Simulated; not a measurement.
# A single-point run on Nd2Au3

Aim: for Nd2Au3, a known cell with an atom removed, added or exchanged, find whether it is a metal or has a gap, how the charge is shared and how far the cell is from equilibrium. The atoms and the cell stay fixed.

All numbers below are computed with an electronic-structure code (DFT, a composed functional ({exchange: slater, correlation: pbe}), no spin polarisation, plane waves, PAW).

**1. The system as given**

Cell: a = 4.517 Å, b = 4.541 Å, c = 6.633 Å, α = 89.34°, β = 88.71°, γ = 60.09°. First neighbours, in Å: Nd1: 8 Au at 2.84 to 3.24, 1 Nd at 3.24; Nd2: 9 Au at 2.99 to 3.24, 2 Nd at 3.24 to 3.40; Au3: 3 Au at 2.52 to 2.74, 1 Nd at 2.84; Au4: 6 Nd at 2.95 to 3.24, 2 Au at 3.31 to 3.33; Au5: 3 Au at 2.52 to 2.74.

As a file:

```
Nd Au
1.0
     2.25519    3.91307    0.05136
    -2.27958    3.92715    0.02653
     0.03580    0.06486    6.63223
Nd Au
2 3
Direct
  0.02506 0.01281 0.99341
  0.98622 0.01206 0.50556
  0.30056 0.35717 0.76706
  0.67845 0.64091 0.23677
  0.63751 0.66183 0.73816
```

It is a restart: the density comes from an earlier run on this cell.

**2. Self-consistent run**

input.yaml reads:

```yaml
crystal:
  lattice:
    - [2.255191, 3.913074, 0.051356]
    - [-2.27958, 3.927154, 0.026535]
    - [0.035802, 0.064864, 6.632231]
  atoms:
    - { symbol: Nd, position: [0.025064, 0.012813, 0.993411] }
    - { symbol: Nd, position: [0.986219, 0.012063, 0.505558] }
    - { symbol: Au, position: [0.300555, 0.357171, 0.767064] }
    - { symbol: Au, position: [0.678452, 0.640912, 0.236769] }
    - { symbol: Au, position: [0.637507, 0.661832, 0.738156] }
kpoints:
  mp_grid: { grid: [5, 5, 3], shift: [0.5, 0.5, 0.5] }
magnetization:
  spin_polarized: false
scf:
  occupations: { method: fermi_dirac }
  lower_state_search: "off"
  max_iter: 200
hamiltonian:
  pseudopotentials: { kind: paw }
  xc: { exchange: slater, correlation: pbe }
basis:
  ecutwfc: 420
  fft_grid_basis: typed
output:
  forces: true
  stress: true
  eigenvalues: true
  bader: true
  populations: true
  elf: true
  write_potential: true
  volumetric_format: npy
  dos:
    e_range: [-12, 8]
    de: 0.05
    projected: { site_lists: { Au: [Au], Nd: [Nd] } }
checkpoint:
  read: saved_state
```

The program printed:

```text
Warning: checkpoint.read: basis.xc_grid differs: saved 1, current 2 (points along each axis for each point of the dense box; where the key is left out runs that use forces, runs that use the stress, dielectric runs by a finite field, finite-displacement phonons, runs of phonons.displacement_patterns under a GGA or a meta-GGA, phonons by method: dfpt, dielectric runs by the response, runs on support functions, runs on PAW files under a meta-GGA or a hybrid on one, runs at kind: all_electron or under a hybrid on a GGA, runs under a text's formulas of a gradient, and runs on PAW files that evaluate rPW86 or Becke's exchange or LYP's correlation can take a finer level, which can go by the root key accuracy; a number is taken as typed: the saved number, typed, holds this deck to the state's level, where the deck is accepted there); the SCF iterates at this deck's level from the saved density; a trajectory continued from that state goes on on another energy surface; basis.xc_grid: 1, typed and accepted, keeps it on the saved one
Warning: RAYON_NUM_THREADS=1 ignored (pool sized by the plan → 1); use --threads N
Nd: projections on atomic orbitals take those of the free atom [Kr 4d10] 4f4 5s2 5p6 5d0 6s2, of charge +0.00 (hamiltonian.pseudopotentials.projection_atoms); the dataset's partial waves leave at most 1.1e-3 of an orbital's norm unspanned inside its sphere
band count auto-derived: 59 (N_el = 85.0; filled up to band 43; 51 by the electrons, moments and atoms)
Engine: dft, aarch64-unknown-linux-gnu
Pseudopotentials: kind: paw
Pseudopotential: Nd, paw, valence charge 14, recommended cutoff 420 eV (normal), Nd.paw
Pseudopotential: Au, paw, valence charge 19, recommended cutoff 420 eV (normal), Au.paw
Functional definition: unnamed
  exchange = slater_x
  correlation = pbe_c
Crystal: 5 atoms, lattice volume = 117.884 Å³
Basis set: ecut = 420 eV, 2307 PW (Γ), exchange–correlation on 64×64×90 points (8 copies of the dense FFT grid, shifted against one another)
Bands: 59, of which v1, the nominal top of the filled ones, is band 43 counted from 1 (42 counted from 0)
Symmetry: 1 space group operations
Space group: P1 (ITA 1), of the structure as read, at distance tolerance 4.9e-5 Å
k-points: 38 of 75 (time reversal used)
Non-local potential: Nd, projectors of the file, l = 0: 3, l = 1: 2, l = 2: 2, l = 3: 3
Non-local potential: Au, projectors of the file, l = 0: 3, l = 1: 2, l = 2: 2, l = 3: 1
PAW form: soft (Blöchl's): semilocal exchange-correlation on the pseudo side does not see the compensation charge
PAW frozen core: Nd, regenerated for the run's functional, and the local potential with it (the file was generated under x = pbe(κ = 0.804, μ = 0.2195149727645171), c = pbe(β = 0.06672455060314922))
PAW frozen core: Au, regenerated for the run's functional, and the local potential with it (the file was generated under x = pbe(κ = 0.804, μ = 0.2195149727645171), c = pbe(β = 0.06672455060314922))
PAW one-centre angular grid: Nd, 590 points (default); XC on 64 Gauss nodes
PAW one-centre angular grid: Au, 590 points (default); XC on 64 Gauss nodes
Initial density: read from a saved state, or passed on in memory by an earlier SCF of this step, an earlier step, the calling program or the single point that the run made first
Initial wavefunctions: pseudopotential atomic-orbital guess
Functional: x = slater, c = pbe(β = 0.06672455060314922)
iter 1 solved again at ethr=4.68e-4 eV; its pass at ethr=3.10e-3 eV (dr2=3.97e-1 eV) is discarded
SCF iter   1: F=—  HF=-52467.146384 eV  |F-HF|=—  |Δ(HF+E_count)|=         —  Δρ=1.50e-2  dr2=4.00e-1  ethr=4.68e-4  ⟨swp⟩=1.0  Hψ=9813  notcnv=0
preconditioner: auto → Kerker (q_TF=auto, 2.584 Å⁻¹)  [metal: Δε(μ)=0.002 eV  Ē_g=7.987 eV  σ=0.100 eV  W_gap=0.01  n_scr=34 (ndim 8)  ℏωp=25.8 eV  f_vac=0.006  D(μ)=36.58/eV (n_scr^D=852)]
SCF iter   2: F=—  HF=-52467.143653 eV  |F-HF|=—  |Δ(HF+E_count)|=   2.73e-3  Δρ=7.65e-3  dr2=9.91e-2  ethr=4.68e-4  ⟨swp⟩=1.0  Hψ=2242  notcnv=0
SCF iter   3: F=—  HF=-52467.143134 eV  |F-HF|=—  |Δ(HF+E_count)|=   5.20e-4  Δρ=6.44e-3  dr2=7.21e-2  ethr=1.17e-4  ⟨swp⟩=1.0  Hψ=2242  notcnv=0
SCF iter   4: F=—  HF=-52467.142323 eV  |F-HF|=—  |Δ(HF+E_count)|=   8.11e-4  Δρ=4.25e-4  dr2=1.22e-4  ethr=8.48e-5  ⟨swp⟩=1.0  Hψ=2242  notcnv=0
SCF iter   5: F=—  HF=-52467.142322 eV  |F-HF|=—  |Δ(HF+E_count)|=   5.79e-7  Δρ=5.30e-4  dr2=1.32e-4  ethr=1.44e-7  ⟨swp⟩=1.3  Hψ=2256  notcnv=0
SCF iter   6: F=—  HF=-52467.142301 eV  |F-HF|=—  |Δ(HF+E_count)|=   2.09e-5  Δρ=1.31e-4  dr2=3.91e-5  ethr=1.44e-7  ⟨swp⟩=1.0  Hψ=2242  notcnv=0
SCF iter   7: F=—  HF=-52467.142308 eV  |F-HF|=—  |Δ(HF+E_count)|=   6.67e-6  Δρ=3.23e-4  dr2=4.47e-5  ethr=4.60e-8  ⟨swp⟩=1.0  Hψ=2242  notcnv=0
SCF iter   8: F=—  HF=-52467.142299 eV  |F-HF|=—  |Δ(HF+E_count)|=   8.76e-6  Δρ=7.69e-5  dr2=5.35e-6  ethr=4.60e-8  ⟨swp⟩=1.0  Hψ=2242  notcnv=0
SCF iter   9: F=—  HF=-52467.142299 eV  |F-HF|=—  |Δ(HF+E_count)|=   1.26e-7  Δρ=8.59e-5  dr2=3.69e-6  ethr=6.29e-9  ⟨swp⟩=1.0  Hψ=2242  notcnv=0
SCF iter  10: F=—  HF=-52467.142298 eV  |F-HF|=—  |Δ(HF+E_count)|=   5.87e-7  Δρ=2.18e-5  dr2=5.77e-7  ethr=4.34e-9  ⟨swp⟩=1.0  Hψ=2242  notcnv=0
SCF iter  11: F=—  HF=-52467.142298 eV  |F-HF|=—  |Δ(HF+E_count)|=   1.28e-7  Δρ=1.66e-5  dr2=2.38e-7  ethr=6.78e-10  ⟨swp⟩=1.9  Hψ=2278  notcnv=0
SCF iter  12: F=—  HF=-52467.142298 eV  |F-HF|=—  |Δ(HF+E_count)|=   2.05e-8  Δρ=1.06e-5  dr2=1.36e-7  ethr=1.18e-10  ⟨swp⟩=9.0  Hψ=15693  notcnv=0
SCF iter  13: F=-52467.142298 eV  HF=-52467.142298 eV  |F-HF|=9.16e-8  |Δ(HF+E_count)|=   1.23e-8  Δρ=8.64e-6  dr2=8.07e-8  ethr=1.18e-10  ⟨swp⟩=8.4  Hψ=14483  notcnv=0
SCF 1 converged in 13 iterations: F = -52467.142298 eV  dr2 = 8.07e-8
SCF converged after 13 iterations
Free energy (F): -52467.142298 eV
Harris-Foulkes:  -52467.142298 eV  (|F-HF|=9.16e-8)
Internal energy: -52465.973882 eV  (E = F + TS)
E sigma→0 (E₀):  -52466.558090 eV
Entropy (-TS):   -1.168416 eV (-233.683 meV/atom)
Fermi energy:    15.432562 eV
--- Per-component energies (eV) ---
  E_band       = -888.583582
  E_kinetic    = 2543.926402
  E_local      = -8992.612202  (includes V_loc(G=0)·N_el)
  E_nonlocal   = 332.986368
  E_hartree    = 3835.610680
  E_xc         = -1104.624293
  E_vxc        = -1300.014116  (∫ρ·V_xc dr)
  E_paw        = -39105.045373  (= ΣΔE_a)
  E_vpaw       = -1144.105716  (= ΣTr[D̂ρ^β])
  E_aug_tail   = 0.004044  (compensation charges beyond the density's cutoff)
  E_ewald      = -9980.327257
  E_core_change = 4.107748  (= ΣΔE_core)
  E_smearing   = -1.168416  (= −TS)
  E_closure    = -0.000000  (closes the sum)
  Σ components = -52467.142298   (vs F -52467.142298, Δ=0.00e0)
--- Forces (eV/Å), atoms counted from 1 ---
  atom   1  Nd    -0.22195174    -0.83397644     0.23550002
  atom   2  Nd     0.01715188    -0.28745529    -0.06174506
  atom   3  Au     0.72523704    -0.67465790    -0.38509659
  atom   4  Au    -0.20709610     0.25972078     0.20626978
  atom   5  Au    -0.31333267     1.53633830     0.00507196
  max |Σ_I F_I| component: 3.05e-5 eV/Å
--- Stress (GPa, compression-positive) ---
       -9.575894       0.980782      -0.543556
        0.980781      -5.755530      -1.242114
       -0.543559      -1.242104      -9.308435
  P = ⅓ Tr σ = -8.2133 GPa (-82.133 kbar)
--- Band table (eV; the first three rows and the last of 38) ---
  k-point 0: bands = ["-90.7898", "-90.7611", "-90.3861", "-42.3270", "-42.2098", "-42.0866", "-42.0440", "-42.0311", "-41.9896", "-41.7600", "-41.6924", "-41.6719", "-21.4632", "-21.3205", "-3.5408", "-2.7862", "-2.7462", "-2.6188", "-2.5726", "-2.2178", "7.7522", "9.3594", "9.4385", "9.5420", "9.8517", "9.9153", "10.4286", "10.5520", "10.8970", "11.0738", "11.1622", "11.2249", "11.2447", "11.5927", "11.6639", "11.8487", "12.4384", "14.4711", "15.0989", "15.2980", "15.4093", "15.4518", "15.4727", "15.5079", "15.5633", "15.5917", "15.6128", "15.6214", "15.6487", "15.7065", "15.7418", "15.7608", "15.8941", "16.0634", "16.3962", "17.5422", "17.9650", "18.6982", "19.3142"]
  k-point 1: bands = ["-90.7898", "-90.7611", "-90.3861", "-42.3270", "-42.2098", "-42.0865", "-42.0440", "-42.0311", "-41.9896", "-41.7600", "-41.6925", "-41.6720", "-21.4254", "-21.3596", "-3.0839", "-2.8033", "-2.7300", "-2.6779", "-2.6476", "-2.6228", "7.9736", "9.4430", "9.5727", "9.7686", "9.9145", "10.0917", "10.4191", "10.5738", "10.6670", "10.9649", "11.0565", "11.0896", "11.1413", "11.1677", "11.5927", "11.6551", "12.0149", "15.0913", "15.2942", "15.3222", "15.4393", "15.4610", "15.4665", "15.4944", "15.5213", "15.6098", "15.6156", "15.6306", "15.6324", "15.6398", "15.6508", "16.3729", "16.6065", "16.7545", "17.2545", "17.4014", "17.5790", "18.8737", "18.9527"]
  k-point 2: bands = ["-90.7898", "-90.7611", "-90.3861", "-42.3270", "-42.2098", "-42.0866", "-42.0440", "-42.0311", "-41.9896", "-41.7600", "-41.6924", "-41.6719", "-21.4630", "-21.3207", "-3.5387", "-2.7858", "-2.7494", "-2.6195", "-2.5713", "-2.2184", "7.7667", "9.3674", "9.4143", "9.5861", "9.8511", "9.8836", "10.4600", "10.5203", "10.9241", "11.0940", "11.1375", "11.1887", "11.2770", "11.5479", "11.6123", "11.8682", "12.4277", "14.4973", "15.1074", "15.3007", "15.4180", "15.4602", "15.4753", "15.5028", "15.5488", "15.5845", "15.6144", "15.6222", "15.6509", "15.7018", "15.7362", "15.7746", "15.8951", "16.0702", "16.4600", "17.6308", "17.9590", "18.7274", "19.2089"]
  k-point 37: bands = ["-90.7806", "-90.7702", "-90.3861", "-42.2726", "-42.2389", "-42.0622", "-42.0603", "-42.0517", "-42.0032", "-41.7601", "-41.6926", "-41.6721", "-21.4186", "-21.3542", "-3.0370", "-2.8726", "-2.7693", "-2.7662", "-2.7152", "-2.6703", "8.4207", "8.8729", "9.1738", "9.8598", "9.9457", "10.5395", "10.8368", "10.9570", "11.0794", "11.1685", "11.2675", "11.3286", "11.5866", "11.6732", "11.9900", "12.2054", "12.4036", "13.3440", "14.7417", "14.9562", "15.4419", "15.4738", "15.5163", "15.5530", "15.5616", "15.5783", "15.5931", "15.6170", "15.6327", "15.6448", "15.6760", "15.6859", "15.6941", "16.1054", "17.0170", "17.6642", "17.8403", "18.3911", "18.7869"]
--- Löwdin populations: 5 sites ---
  site symbol       q [e]
     0     Nd     14.7406
     1     Nd     14.6111
     2     Au     18.3922
     3     Au     18.5236
     4     Au     18.3877
  spilling = 0.004056 (of n_electrons = 85.000000)
--- Bader charges: 5 sites ---
  site symbol  charge [e]  shift [e]
     0     Nd      1.3314     0.0000
     1     Nd      1.3564     0.0000
     2     Au     -0.8097     0.0000
     3     Au     -1.1062     0.0000
     4     Au     -0.7719     0.0000
  estimated error of the sums over rays = 7.1e-4 e
```

Wall time 1.9 min (1 thread of an Arm CPU, shared host); peak memory 0.47 GiB.

**3. How far from equilibrium**

Sizes of the largest forces and where they point against the nearest neighbour:

```csv
atom,force (eV/Å),nearest,distance (Å),direction
Au5,1.568,Au3,2.52,away from it
Au3,1.063,Au5,2.52,away from it
Nd1,0.895,Au3,2.84,away from it
Au4,0.391,Nd1,2.95,away from it
Nd2,0.295,Au5,2.99,away from it
```

Diagonalising the stress gives -10.00, -9.54, -5.09 GPa, so P = -8.21 GPa (positive in compression).

**4. Total and projected density of states**

Counts of states in windows (eV from the Fermi level; tetrahedra), total and projected:

```
from    to  total  Au s  Au d  Nd d   Nd f
-4.5  -4.0   8.90  0.20  7.93  0.48   0.09
-4.0  -3.5   5.08  0.32  4.27  0.29   0.07
-3.5  -3.0   2.92  0.35  2.06  0.30   0.05
-3.0  -2.5   1.47  0.31  0.74  0.28   0.04
-2.5  -2.0   0.69  0.11  0.39  0.13   0.03
-2.0  -1.5   0.68  0.11  0.31  0.17   0.05
-1.5  -1.0   0.61  0.08  0.14  0.23   0.08
-1.0  -0.5   1.49  0.07  0.10  0.73   0.32
-0.5   0.0   3.54  0.04  0.11  0.85   2.21
 0.0   0.5  24.58  0.08  0.41  0.90  22.95
 0.5   1.0   3.20  0.06  0.17  1.28   1.41
 1.0   1.5   1.50  0.03  0.09  0.94   0.21
 1.5   2.0   2.27  0.11  0.12  1.36   0.14
 2.0   2.5   1.74  0.10  0.12  1.14   0.06
```

The bands computed are complete only to about 2.9 eV above the Fermi level.

**5. How the electrons are shared**

Gathered by element (positive charge: electrons given up):

```
element  atoms  Bader charge (e)  Bader volume (Å³)  Löwdin charge (e)
     Nd      2    +1.33 to +1.36       19.7 to 20.5     -0.74 to -0.61
     Au      3    -1.11 to -0.77       21.1 to 33.0     +0.48 to +0.61
```

The Löwdin projection spills 0.4 % of the electrons and depends on the orbitals chosen; where it disagrees with Bader's partition, neither is an observable.

**6. Real-space fields**

Maps in the plane spanned by a and c at height 0.013 along b (axes of the input's cell), one cell: a runs left to right (14 points from zero), c bottom to top (20 points), 89° apart. Near the nuclei they are pseudo-fields.

Valence density. Ten steps from '0' (0.06 e/Å³) to '9' (3.76 e/Å³), finer at the low end (step k begins (100^(k/10) - 1)/99 of the way up):
```
99974211112589
99864332222468
76543343322246
33333444432223
22233444432222
33333444432233
76433333333356
98743222223589
99852111114799
89962000014799
99852000003699
98641000002578
65421111111245
32211122111122
11111222211111
32211222211122
65432111111235
98752111101368
99974100002589
89984110002589
```

ELF. Ten even steps from '0' (0.01) to '9' (0.86):
```
56982112210599
99951122221279
87422333332126
11123332333111
00133332333210
11123333332111
86212333321147
99721223211599
49951122102897
07961011102893
69961011102898
99830122111489
65311222221136
11112333332111
00123333333210
11112333332111
66311233321125
99851122210279
78982011100599
02993011101698
```

Atoms within 0.2 Å of the plane, in fractions of a and c: Nd at (0.03, 0.99), Nd at (0.99, 0.51).

Scans along the contacts give these minima of the density:

```csv
contact,length (Å),minimum at (fraction),density (e/Å³),ELF
Au3–Au5,2.519,0.50,0.582,0.27
Nd1–Au3,2.837,0.50,0.351,0.24
Nd1–Nd2,3.245,0.50,0.141,0.07
```

```
fraction  Au3–Au5  Nd1–Au3  Nd1–Nd2
     0.2     7.31     3.41     3.03
     0.3     2.93     1.58    0.952
     0.4    0.864    0.536    0.244
     0.5    0.582    0.351    0.141
     0.6    0.876    0.573    0.244
     0.7     2.95     1.82    0.951
     0.8     7.33     6.04     3.03
```

(Smooth valence density in e/Å³ at fractions of each contact.)

**7. Summary of results**

```
                                                 quantity                                   value
                                            largest force                       1.568 eV/Å on Au5
                                                 pressure                                -8.2 GPa
                                                character                                   metal
density of states, mean within 0.25 eV of the Fermi level                      38 per eV per cell
                                            Bader charges  Nd +1.33 to +1.36, Au -1.11 to -0.77 e
```

In words: The cell is metallic; within 0.25 eV of the Fermi level the density of states averages 38 per eV per cell, mostly Nd f (92 %). The pressure of -8.2 GPa says the cell is too large, and unequal principal stresses would change its shape. By Bader's partition Nd gives up most (+1.34 e) and Au takes most (-0.90 e). With forces up to 1.57 eV/Å (on Au5), a relaxation would move the atoms.

Keep in mind: no spin polarisation, so a magnetic state may lie lower; open f shell without moments; the k mesh is coarse if the cell is a metal.
